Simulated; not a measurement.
# YbBi (rocksalt): response to moved atoms and strain

How does YbBi (rocksalt) push back when it is distorted? Each run changes the relaxed cell in one way. The cell was built by placing the elements on the sites of a structure type; the runs don't test whether it is the stable form.

Computed with an electronic-structure code (DFT PBEsol, scalar-relativistic, plane waves, PAW, unless a step's input says otherwise).

**1. The structure to begin with**

It takes space group Fm-3m (No. 225, cubic). The conventional cell has a = 6.258 Å, b = 6.258 Å, c = 6.258 Å, α = 90.00°, β = 90.00°, γ = 90.00°. Yb (site symmetry m-3m) is surrounded by 6 Bi at 3.13 Å. Bi (site symmetry m-3m) is surrounded by 6 Yb at 3.13 Å.

As a file:

```cif
data_structure
_symmetry_space_group_name_H-M 'Fm-3m'
_symmetry_Int_Tables_number 225
_cell_length_a 6.2582
_cell_length_b 6.2582
_cell_length_c 6.2582
_cell_angle_alpha 90.000
_cell_angle_beta 90.000
_cell_angle_gamma 90.000
_cell_volume 245.10
loop_
_atom_site_label
_atom_site_type_symbol
_atom_site_symmetry_multiplicity
_atom_site_Wyckoff_symbol
_atom_site_fract_x
_atom_site_fract_y
_atom_site_fract_z
_atom_site_occupancy
Yb1 Yb 4 b 0.50000 0.00000 0.00000 1
Bi1 Bi 4 a 0.00000 0.00000 0.00000 1
```

This cell comes from an earlier session at PBEsol: 30.638 Å³/atom at 0.00 GPa, on a 8×8×8 mesh.

The changes: atom 1 (Yb) moved 0.12 Å along x; strain e2 = +0.03, atoms carried along.

**2. Atom 1 (Yb) moved 0.12 Å along x**

input.yaml

```yaml
crystal:
  lattice:
    - [0.0, 3.1290896857, 3.1290896857]
    - [3.1290896857, 0.0, 3.1290896857]
    - [3.1290896857, 3.1290896857, 0.0]
  atoms:
    - { symbol: Yb, position: [0.4808250942, 0.5191749058, 0.5191749058], spin: 0.05 }
    - { symbol: Bi, position: [0.0, 0.0, 0.0] }
basis:
  ecutwfc: 420
  ecutrho_ratio: 4
kpoints:
  mp_grid: { grid: [8, 8, 8] }
hamiltonian:
  xc: pbesol
scf:
  occupations: { method: gaussian, width: 0.05 }
  lower_state_search: "off"
output:
  forces: true
  stress: true
  eigenvalues: true
  populations: true
magnetization:
  spin_polarized: true
checkpoint:
  read: start.run
  write: ck
  compress: false
  write_wavefunctions: false
  write_every: 100000
```

start.run holds the converged state of the cell before the atoms were moved.

What it wrote, shortened:

```text
Warning: checkpoint.read: the run can stay near the saved state's solution: 1 site(s) moved relative to the saved geometry (max |Δs| = 1.917e-2 fractional); the SCF starts from the saved state under `checkpoint.density_extrapolation: transplant`, in force with no word given. A run without [...]
Warning: RAYON_NUM_THREADS=4 ignored (pool sized by the plan → 4); use --threads N
Yb: projections on atomic orbitals take those of the free atom [Kr 4d10] 4f14 5s2 5p6 5d0 6s2, of charge +0.00 (hamiltonian.pseudopotentials.projection_atoms); the dataset's partial waves leave at most 1.5e-4 of an orbital's norm unspanned inside its sphere
[...]
Pseudopotentials: kind: paw
Pseudopotential: Yb, paw, valence charge 24, recommended cutoff 420 eV (normal), Yb.paw
Pseudopotential: Bi, paw, valence charge 15, recommended cutoff 420 eV (normal), Bi.paw
Functional definition: PBEsol
[...]
Crystal: 2 atoms, lattice volume = 61.275 Å³
Basis set: ecut = 420 eV, 1243 PW (Γ), exchange–correlation on 60×60×60 points (8 copies of the dense FFT grid, shifted against one another)
Bands: 24, of which v1, the nominal top of the filled ones, is band 20 counted from 1 (19 counted from 0)
Symmetry: 8 space group operations
Space group: I4mm (ITA 107), of the structure as read, at distance tolerance 3.9e-5 Å
Magnetic group: BNS 107.227 (UNI 887), of the structure as read, at distance tolerance 3.9e-5 Å
k-points: 59 of 512 (time reversal used)
[...]
Starting moments: Σ|m| = 0.05 μB on 1 of 2 sites; this step starts from the density that it was given
[...]
SCF iter   1: F=—  HF=-25919.845138 eV  |F-HF|=—  |Δ(HF+E_count)|=         —  Δρ=2.26e-3 (↑2.26e-3 ↓1.82e-3)  dr2=6.49e-3  dr2_m=1.46e-4  M=-0.000 μB ∫|m|=0.002 μB  β_m=0.30  ethr=1.59e-5  ⟨swp⟩=2.0  Hψ=18252  notcnv=0
[...]
spin=Collinear: Kerker preconditioning applied to the charge; magnetization (m = ρ↑ − ρ↓) channel mixes plain (no charge-response kernel on spin).
[...]
SCF iter  11: F=-25919.844433 eV  HF=-25919.844433 eV  |F-HF|=7.06e-8  |Δ(HF+E_count)|=   8.81e-9  Δρ=4.37e-6 (↑4.37e-6 ↓4.16e-6)  dr2=4.28e-8  dr2_m=1.04e-11  M=-0.000 μB ∫|m|=0.000 μB  ethr=2.69e-11  ⟨swp⟩=2.3  Hψ=10774  notcnv=0
WARN: the starting moments were not kept: the SCF closed with an absolute magnetisation of 6.8e-6 μB, where they sum to 0.05 μB in size (1 site). That is at most 0.1 of that sum. Measured as dr2_m measures the in/out step, that magnetisation stands 7.6e-11 eV from none, at or under the [...]
SCF converged after 11 iterations
Magnetization: -0.0000 μB (19.5000 up, 19.5000 down)
Absolute magnetization: 0.0000 μB (∫|ρ↑−ρ↓|, with the PAW one-centre terms)
Spin contamination: 0.0000 ħ² per cell (⟨S²⟩ above its minimum at these occupations)
Per-site moments (μB) at R_I (Å): [(-5.774528426657978e-6, 1.2412494953817343), (-4.021304560644282e-7, 1.2412494953817343)]
Free energy (F): -25919.844433 eV
[...]
E sigma→0 (E₀):  -25919.842379 eV
Entropy (-TS):   -0.004107 eV (-2.054 meV/atom)
Fermi energy:    11.205250 eV
[...]
--- Forces (eV/Å), atoms counted from 1 ---
  atom   1  Yb    -0.57591465    -0.00000000     0.00000000
  atom   2  Bi     0.57590866     0.00000000     0.00000000
[...]
--- Stress (GPa, compression-positive) ---
        0.856862       0.000000       0.000000
        0.000000      -0.087288       0.000000
        0.000000       0.000000      -0.087288
  P = ⅓ Tr σ = 0.2274 GPa (2.274 kbar)
--- Band table (eV; the first three rows and the last of 118) ---
[... band rows left out ...]
[...]
--- Löwdin populations: 2 sites ---
  site symbol       q [e]    m [muB]
     0     Yb     23.9967    -0.0000
     1     Bi     14.9590    -0.0000
  spilling = 0.001135 (of n_electrons = 39.000000)
```

It took 14 s on 4 threads of an Arm CPU, shared host; peak memory 0.51 GiB.

Result: volume 30.638 Å³/atom, pressure 0.23 GPa, metallic, no moment left.

Forces on the atoms, as numbers:

```
atom  x (eV/Å)  y (eV/Å)  z (eV/Å)
 Yb1    -0.576     0.000     0.000
 Bi2     0.576     0.000     0.000
```

**3. Strain e2 = +0.03, atoms carried along**

input.yaml

```yaml
crystal:
  lattice:
    - [0.0, 3.2229623763, 3.1290896857]
    - [3.1290896857, 0.0, 3.1290896857]
    - [3.1290896857, 3.2229623763, 0.0]
  atoms:
    - { symbol: Yb, position: [0.5, 0.5, 0.5], spin: 0.05 }
    - { symbol: Bi, position: [0.0, 0.0, 0.0] }
basis:
  ecutwfc: 420
  ecutrho_ratio: 4
kpoints:
  mp_grid: { grid: [8, 8, 8] }
hamiltonian:
  xc: pbesol
scf:
  occupations: { method: gaussian, width: 0.05 }
output:
  forces: true
  stress: true
  eigenvalues: true
  populations: true
magnetization:
  spin_polarized: true
```

What it wrote, shortened:

```text
Warning: where an SCF of this run starts from atoms to list the orders of its open shells, Yb (site 0, from 0) starts with 0.44 μB on its 4f shell, in the place of the 0.05 μB that the deck gives it: an open f shell starts with all that it can hold by Hund's first rule. To start from [...]
Warning: RAYON_NUM_THREADS=4 ignored (pool sized by the plan → 4); use --threads N
Yb: projections on atomic orbitals take those of the free atom [Kr 4d10] 4f14 5s2 5p6 5d0 6s2, of charge +0.00 (hamiltonian.pseudopotentials.projection_atoms); the dataset's partial waves leave at most 1.5e-4 of an orbital's norm unspanned inside its sphere
[...]
[... 4 set-up lines as earlier in the session ...]
[...]
Crystal: 2 atoms, lattice volume = 63.113 Å³
Basis set: ecut = 420 eV, 1243 PW (Γ), exchange–correlation on 64×60×64 points (8 copies of the dense FFT grid, shifted against one another)
Bands: 24, of which v1, the nominal top of the filled ones, is band 20 counted from 1 (19 counted from 0)
[...]
WARN: the starting moments were not kept: the SCF closed with an absolute magnetisation of 3.2e-6 μB, where they sum to 0.05 μB in size (1 site). That is at most 0.1 of that sum. Measured as dr2_m measures the in/out step, that magnetisation stands 1.5e-11 eV from none, at or under the [...]
SCF converged after 17 iterations
Magnetization: 0.0000 μB (19.5000 up, 19.5000 down)
Absolute magnetization: 0.0000 μB (∫|ρ↑−ρ↓|, with the PAW one-centre terms)
Spin contamination: 0.0000 ħ² per cell (⟨S²⟩ above its minimum at these occupations)
Per-site moments (μB) at R_I (Å): [(2.6915079516952363e-6, 1.29074949535125), (2.497716492357262e-7, 1.29074949535125)]
Free energy (F): -25919.861395 eV
[...]
E sigma→0 (E₀):  -25919.859236 eV
Entropy (-TS):   -0.004319 eV (-2.159 meV/atom)
Fermi energy:    10.774857 eV
[...]
--- Forces (eV/Å), atoms counted from 1 ---
  atom   1  Yb     0.00000000     0.00000000    -0.00000000
  atom   2  Bi    -0.00000000     0.00000000    -0.00000000
[...]
--- Stress (GPa, compression-positive) ---
       -0.295205       0.000000       0.000000
        0.000000      -2.777604       0.000000
        0.000000       0.000000      -0.295205
  P = ⅓ Tr σ = -1.1227 GPa (-11.227 kbar)
--- Band table (eV; the first three rows and the last of 118) ---
[... band rows left out ...]
[...]
--- Löwdin populations: 2 sites ---
  site symbol       q [e]    m [muB]
     0     Yb     23.9615     0.0000
     1     Bi     14.9929     0.0000
  spilling = 0.001168 (of n_electrons = 39.000000)
```

Wall time 12 s (4 threads of an Arm CPU, shared host); peak memory 0.49 GiB.

Result: volume 31.557 Å³/atom, pressure -1.12 GPa, metallic, no moment left.

**4. The distortions side by side**

| change | change of free energy (meV/atom) | largest force (eV/Å) | largest change of stress (GPa) |
| --- | --- | --- | --- |
| atom 1 (Yb) moved 0.12 Å along x | 16.98 | 0.576 | 0.86 |
| strain e2 = +0.03, atoms carried along | 8.50 | 0.000 | 2.78 |

Moving atom 1 by 0.12 Å meets a restoring force of 0.576 eV/Å along the move, a force constant of about 4.8 eV/Å². The strain e2 = +0.03 changes that stress component by -2.78 GPa (compression positive), a ratio of 93 GPa; that is a secant over a finite strain with the atoms carried along, not the elastic constant. No change lowers the energy by more than 0.5 meV/atom; other distortions weren't tried. Spin–orbit coupling is left out, though the cell holds Bi; in elements this heavy it can shift levels and gaps by tenths of an eV. A run loses the moments it was seeded with; other starts can end magnetic. No U acts on the 4f shell, so its levels can lie too near the Fermi level.
